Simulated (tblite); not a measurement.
# C6H7ClGe: the cost of one run

The runs use tblite 0.8.0 and PySCF 2.14.0, with density-fitted response routines of our own; the level of theory stands in each step. All values are computed, except where a source is named. Atoms count from 0, in the outputs and in this text.

## Step 1: Starting geometry

15 atoms, charge 0, multiplicity 1; geometry from: force field or distance geometry start.

Bonds of the start (Å): C0–C1 1.22, C1–C2 1.45, C2–C3 1.48, C3–C4 1.27, C4–C5 1.47, C5–Ge6 1.98, Ge6–Cl7 2.14, Ge6–C2 1.96, C0–H8 1.05, C2–H9 1.11, C3–H10 1.15, C4–H11 1.14, C5–H12 1.12, C5–H13 1.10, Ge6–H14 1.52.

## Step 2: Geometry optimisation with GFN2-xTB

Job settings and geometry (Å):

```
{"job": {"kind": "relax", "xc": "GFN2-xTB", "basis": "xTB"}, "charge": 0, "multiplicity": 1}
C      3.069200    -0.870700     0.045700
C      1.894500    -0.607500     0.230700
C      0.498300    -0.326500     0.487100
C     -0.419400    -1.169000    -0.305700
C     -1.482300    -0.710300    -0.816200
C     -1.819900     0.707700    -0.657400
Ge     0.012500     1.388600    -0.326700
Cl     0.054300     3.033600     1.036300
H      4.089900    -1.078900    -0.120000
H      0.244500    -0.311400     1.572400
H     -0.144300    -2.275700    -0.419100
H     -2.186200    -1.368200    -1.423500
H     -2.360300     0.858500     0.307300
H     -2.272100     1.179800    -1.538100
H      0.816900     1.557800    -1.600500
```

The run is started by

```sh
$ OMP_NUM_THREADS=1 python probes_run.py task.json out
```

The driver reads the jobs from task.json and runs them one after another.

Q: Estimate the wall time of this first job on 1 thread of Arm Neoverse N1, shared host.

About 1.6 s.
